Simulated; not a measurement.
**Mg2CdSe3: a trial structure relaxed**

Where does this trial cell of Mg2CdSe3 go when cell and atoms are let free?

Computed with an electronic-structure code (DFT PBE, scalar-relativistic, plane waves, PAW, unless a step's input says otherwise).

### 1 The structure to begin with

Symmetry: I4/mmm, No. 139, tetragonal system. The conventional cell has a = 4.068 Å, b = 4.068 Å, c = 17.257 Å, α = 90.00°, β = 90.00°, γ = 90.00°. Around Mg (site symmetry 4mm) lie 6 Se at 2.88 Å. Around Cd (site symmetry 4/mmm) lie 6 Se at 2.88 Å. Se (site symmetry 4mm) is surrounded by 5 Mg at 2.88 Å and 1 Cd at 2.88 Å. Se (site symmetry 4/mmm) is surrounded by 4 Cd at 2.88 Å and 2 Mg at 2.88 Å.

As a file:

```cif
data_structure
_symmetry_space_group_name_H-M 'I4/mmm'
_symmetry_Int_Tables_number 139
_cell_length_a 4.0676
_cell_length_b 4.0676
_cell_length_c 17.2573
_cell_angle_alpha 90.000
_cell_angle_beta 90.000
_cell_angle_gamma 90.000
_cell_volume 285.53
loop_
_atom_site_label
_atom_site_type_symbol
_atom_site_symmetry_multiplicity
_atom_site_Wyckoff_symbol
_atom_site_fract_x
_atom_site_fract_y
_atom_site_fract_z
_atom_site_occupancy
Mg1 Mg 4 e 0.50000 0.50000 0.16667 1
Cd1 Cd 2 a 0.00000 0.00000 0.00000 1
Se1 Se 4 e 0.50000 0.50000 0.33333 1
Se2 Se 2 b 0.50000 0.50000 0.00000 1
```

The start is an ordering of an alloy on its end members' structure types: elements ordered on the sites of the MgSe type, Cd/Mg on Mg (I4/mmm, No. 139).

### 2 The guess as it stands, on a coarse mesh

Contents of input.yaml:

```yaml
crystal:
  lattice:
    - [-2.03379535, 2.03379535, 8.62866291]
    - [2.03379535, -2.03379535, 8.62866291]
    - [2.03379535, 2.03379535, -8.62866291]
  atoms:
    - { symbol: Mg, position: [0.66666667, 0.66666667, 0.0] }
    - { symbol: Mg, position: [0.33333333, 0.33333333, 0.0] }
    - { symbol: Cd, position: [0.0, 0.0, 0.0] }
    - { symbol: Se, position: [0.83333333, 0.83333333, 0.0] }
    - { symbol: Se, position: [0.5, 0.5, 0.0] }
    - { symbol: Se, position: [0.16666667, 0.16666667, 0.0] }
basis:
  ecutwfc: 420
kpoints:
  mp_grid: { grid: [6, 6, 6] }
hamiltonian:
  xc: pbe
scf:
  occupations: { method: gaussian, width: 0.1 }
  lower_state_search: "off"
output:
  forces: true
  stress: true
  eigenvalues: true
```

Command:

```sh
$ dft run input.yaml --threads 1 --pin off --max-ram 2560MiB --backend cpu --events-out ev --progress --plain --runs-dir out
```

The log of the run, shortened:

```text
Warning: RAYON_NUM_THREADS=1 ignored (pool sized by the plan → 1); use --threads N
[...]
Pseudopotentials: kind: paw
Pseudopotential: Mg, paw, valence charge 10, recommended cutoff 420 eV (normal), Mg.paw
Pseudopotential: Cd, paw, valence charge 20, recommended cutoff 420 eV (normal), Cd.paw
Pseudopotential: Se, paw, valence charge 16, recommended cutoff 420 eV (normal), Se.paw
Functional definition: PBE
[...]
Crystal: 6 atoms, lattice volume = 142.764 Å³
Basis set: ecut = 420 eV, 2785 PW (Γ), FFT grids on a1+a3, a2+a3, a3, exchange–correlation on 60×60×128 points (8 copies of the dense FFT grid, shifted against one another)
Bands: 53, of which v1, the nominal top of the filled ones, is band 44 counted from 1 (43 counted from 0)
[...]
SCF converged after 6 iterations
Free energy (F): -28514.958275 eV
[...]
E sigma→0 (E₀):  -28514.958275 eV
Entropy (-TS):   -0.000000 eV (-0.000 meV/atom)
Fermi energy:    7.702266 eV
[...]
--- Forces (eV/Å), atoms counted from 1 ---
  atom   1  Mg     0.00000000     0.00000000     0.00577034
  atom   2  Mg     0.00000000     0.00000000    -0.00577034
  atom   3  Cd     0.00000000     0.00000000     0.00000000
  atom   4  Se     0.00000000    -0.00000000    -0.24344068
  atom   5  Se     0.00000000     0.00000000     0.00000000
  atom   6  Se    -0.00000000    -0.00000000     0.24344068
[...]
--- Stress (GPa, compression-positive) ---
       -4.157251       0.000000      -0.000000
        0.000000      -4.157251      -0.000000
       -0.000000       0.000000      -4.033077
  P = ⅓ Tr σ = -4.1159 GPa (-41.159 kbar)
--- Band table (eV; the first three rows and the last of 30) ---
[...]
```

It took 13 s on 1 thread of Intel Xeon Platinum 8259CL at 2.50GHz (Skylake/Cascade Lake), shared host; peak memory 0.55 GiB.

The probe gives pressure -4.1 GPa, largest force 0.24 eV/Å, gap on this mesh 0.59 eV. A guess like this is first relaxed loosely on the coarse mesh.

[end of part 1 of 3]
